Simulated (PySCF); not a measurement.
# C₄H₁₁AlP₂: a tour of settings, part 2 of 2

PySCF 2.14.0. Atoms count from 0.

## 5. Shielding tensors: PBE0/3-21G

The job: settings as JSON, then the geometry in Å.

```
{"job": {"kind": "nmr", "xc": "PBE0", "basis": "3-21G", "pop": false, "scf": {"aux": "def2-universal-jkfit", "level_shift": 0.2}}, "charge": 0, "multiplicity": 1}
C     -2.965525     0.442232     1.368412
C     -1.862558    -0.154030     0.942432
C     -1.015507     0.369511    -0.132269
C     -0.131122    -0.553027    -0.901441
P      0.812538     0.505338     0.280610
Al     2.193135    -1.551941     0.656637
P      1.478898     2.028911    -1.101897
H     -3.313738     1.366206     0.936063
H     -3.563066     0.028797     2.161100
H     -1.519941    -1.078158     1.391684
H     -1.417399     1.227762    -0.665622
H     -0.006508    -0.367781    -1.961985
H     -0.172882    -1.608839    -0.640232
H      3.342701    -0.772693     1.387479
H      2.469801    -1.996921    -0.825930
H      1.087990    -2.324693     1.458361
H      1.798879     2.932727    -0.087614
H      2.775545     1.512916    -1.130760
```

Level: GIAO PBE0/3-21G NMR shielding, non-relativistic, gas phase.

What it wrote:

```text
final grid: 139672 points
cycle   1  E = -1077.7679961524  dE =  9.431e-02  |g| = 3.012e-01  |ddm| = 3.973e+00
cycle   2  E = -1077.8005497718  dE = -3.255e-02  |g| = 1.484e-01  |ddm| = 8.494e-01
cycle   3  E = -1077.8065063151  dE = -5.957e-03  |g| = 4.061e-02  |ddm| = 2.447e-01
cycle   4  E = -1077.8069654929  dE = -4.592e-04  |g| = 1.322e-02  |ddm| = 6.063e-02
cycle   5  E = -1077.8070269340  dE = -6.144e-05  |g| = 2.562e-03  |ddm| = 2.222e-02
cycle   6  E = -1077.8070316077  dE = -4.674e-06  |g| = 9.296e-04  |ddm| = 8.119e-03
cycle   7  E = -1077.8070323454  dE = -7.377e-07  |g| = 3.940e-04  |ddm| = 3.090e-03
cycle   8  E = -1077.8070324790  dE = -1.337e-07  |g| = 1.640e-04  |ddm| = 1.427e-03
cycle   9  E = -1077.8070325050  dE = -2.597e-08  |g| = 5.883e-05  |ddm| = 6.289e-04
cycle  10  E = -1077.8070325097  dE = -4.679e-09  |g| = 2.510e-05  |ddm| = 2.757e-04
cycle  11  E = -1077.8070325106  dE = -9.074e-10  |g| = 1.094e-05  |ddm| = 1.215e-04
level shift removed, Fock matrix diagonalised once more
converged SCF energy = -1077.8070325106

GIAO shielding tensors (ppm)
atom      isotropic    diamagn.    paramagn.     s11        s22        s33       span
  0 C       98.510     255.109    -156.599      1.397    109.993    184.139    182.743
  1 C       86.370     252.000    -165.629    -10.944     97.458    172.597    183.541
  2 C      171.541     257.149     -85.607    130.365    177.419    206.840     76.476
  3 C      179.883     257.185     -77.302    152.999    188.009    198.641     45.641
  4 P      719.812     960.185    -240.373    550.261    598.734   1010.441    460.180
  5 Al     502.716     793.498    -290.782    481.463    495.200    531.486     50.023
  6 P      603.503     961.552    -358.048    533.102    582.414    694.994    161.892
  7 H       27.171      31.212      -4.041     23.136     26.265     32.112      8.976
  8 H       27.400      29.540      -2.140     24.013     26.573     31.615      7.601
  9 H       27.398      30.287      -2.889     23.710     25.592     32.893      9.184
 10 H       30.217      34.580      -4.363     23.934     29.514     37.203     13.269
 11 H       30.666      33.429      -2.763     25.870     27.677     38.452     12.582
 12 H       30.665      32.978      -2.313     25.506     28.125     38.364     12.859
 13 H       27.685      29.515      -1.829     22.806     26.999     33.250     10.444
 14 H       28.004      29.828      -1.824     23.613     27.623     32.777      9.163
 15 H       28.156      29.519      -1.362     23.419     27.536     33.515     10.096
 16 H       30.454      31.541      -1.087     24.507     27.648     39.207     14.700
 17 H       30.365      31.516      -1.151     23.625     29.001     38.469     14.845
```

Wall time 10 s (1 thread of Arm Neoverse V2, shared host); peak memory 0.61 GiB.

This run: δ C1 123.1, C0 111.0, C2 38.0, C3 29.6, H7 6.10, H9 5.87 ppm.

## 6. Shielding tensors: PBE0/pcSseg-1

The job, as its differences from that of step 5:

```diff
@@ -1,2 +1,2 @@
-{"job": {"kind": "nmr", "xc": "PBE0", "basis": "3-21G", "pop": false, "scf": {"aux": "def2-universal-jkfit", "level_shift": 0.2}}, "charge": 0, "multiplicity": 1}
+{"job": {"kind": "nmr", "xc": "PBE0", "basis": "pcSseg-1", "pop": true, "scf": {"conv": 1e-08, "aux": "def2-qzvpp-jkfit"}}, "charge": 0, "multiplicity": 1}
 C     -2.965525     0.442232     1.368412
```

Level: GIAO PBE0/pcSseg-1 NMR shielding, non-relativistic, gas phase.

What it wrote:

```text
final grid: 139672 points
cycle   1  E = -1083.4411635728  dE =  6.565e-01  |g| = 3.321e-01  |ddm| = 3.857e+00
cycle   2  E = -1083.4410022178  dE =  1.614e-04  |g| = 3.422e-01  |ddm| = 7.278e-01
cycle   3  E = -1083.4725348240  dE = -3.153e-02  |g| = 6.668e-02  |ddm| = 4.520e-01
cycle   4  E = -1083.4737895598  dE = -1.255e-03  |g| = 2.720e-02  |ddm| = 1.222e-01
cycle   5  E = -1083.4739904240  dE = -2.009e-04  |g| = 4.718e-03  |ddm| = 3.254e-02
cycle   6  E = -1083.4739959111  dE = -5.487e-06  |g| = 1.377e-03  |ddm| = 7.411e-03
cycle   7  E = -1083.4739963805  dE = -4.694e-07  |g| = 4.744e-04  |ddm| = 2.209e-03
cycle   8  E = -1083.4739964318  dE = -5.135e-08  |g| = 1.661e-04  |ddm| = 5.697e-04
cycle   9  E = -1083.4739964390  dE = -7.193e-09  |g| = 3.828e-05  |ddm| = 2.116e-04
converged SCF energy = -1083.4739964390

GIAO shielding tensors (ppm)
atom      isotropic    diamagn.    paramagn.     s11        s22        s33       span
  0 C       61.643     252.712    -191.070    -54.583     77.556    161.956    216.539
  1 C       42.029     253.537    -211.509    -77.483     54.185    149.384    226.868
  2 C      141.711     260.026    -118.314     95.333    146.410    183.391     88.058
  3 C      151.850     258.100    -106.250    123.678    158.894    172.979     49.300
  4 P      612.923     970.633    -357.710    362.313    490.185    986.271    623.958
  5 Al     417.193     794.878    -377.685    398.563    413.219    439.798     41.234
  6 P      525.619     967.855    -442.236    463.421    494.751    618.685    155.264
  7 H       25.887      30.850      -4.963     21.564     25.152     30.946      9.382
  8 H       26.089      28.123      -2.034     22.757     24.968     30.542      7.785
  9 H       26.026      31.482      -5.456     22.530     23.559     31.988      9.459
 10 H       28.865      34.590      -5.725     22.908     28.308     35.379     12.471
 11 H       29.511      33.174      -3.663     24.647     26.885     37.000     12.353
 12 H       29.499      33.552      -4.053     24.209     26.781     37.507     13.298
 13 H       27.066      29.288      -2.222     22.797     26.025     32.377      9.579
 14 H       27.331      29.552      -2.221     23.490     26.972     31.532      8.042
 15 H       27.548      29.647      -2.099     23.442     26.793     32.408      8.966
 16 H       28.999      30.342      -1.342     23.190     26.409     37.399     14.209
 17 H       28.803      30.008      -1.205     22.530     27.208     36.669     14.139
```

It took 26 s on 1 thread of Arm Neoverse V2, shared host; peak memory 0.85 GiB.

This run: δ C1 144.9, C0 125.3, C2 45.2, C3 35.1, H7 5.83, H9 5.69 ppm.

## 7. Outcome

This closing draws on all 2 parts.

```
                                                              quantity                                               value
                                ¹³C shifts against TMS (PBE0/pcSseg-1)                        144.9, 125.3, 45.2, 35.1 ppm
¹H shifts against TMS (PBE0/pcSseg-1, means over atoms taken as alike)  5.83, 5.69, 5.63, 4.40, 2.85, 2.82, 2.22, 2.21 ppm
                              ³¹P shifts against H3PO4 (PBE0/pcSseg-1)                                  -207.2, -294.5 ppm
                             ²⁷Al shifts against AlH4- (PBE0/pcSseg-1)                                            72.8 ppm
                                       lowest singlet (PBE0/def2-SVPD)                         4.79 eV (259 nm), f = 0.054
                              brightest single state of those computed                         state 2, 5.24 eV, f = 0.120
                                                        lowest triplet                                             3.86 eV
                            largest coupling of the table (HSE06/MINI)                            ¹J(P,P) P4–P6, -174.9 Hz
                                         property runs in this session     5, of which 0 failed and 1 gave unsound results
```

Single values in the summary come from the first run of each kind that ended normally (PBE0/pcSseg-1; PBE0/def2-SVPD; HSE06/MINI), which need not be the best level. A minimal basis gives no usable values, so read them as a test of settings alone. The most deshielded carbon is C1 (alkene CH), at 144.9 ppm: the olefinic region. At PBE0/pcSseg-1: The largest span, 624 ppm, is at P4, where the paramagnetic term is -358 ppm. The lowest singlet, at 4.79 eV, is HOMO→LUMO 0.96 and is bright; of the 6 states computed, the strongest absorption comes from state 2 at 5.24 eV. The lowest triplet lies 0.93 eV below the lowest singlet (triplets in Tamm-Dancoff, singlets in full TDDFT). Of the pairs tabulated at HSE06/MINI, P4–P6 couples most strongly (-174.9 Hz; Fermi contact -187.1 Hz). Couplings across rotatable bonds belong to this one conformer; where others are populated, the observed values are averages. Couplings from bases without tight functions are rough.
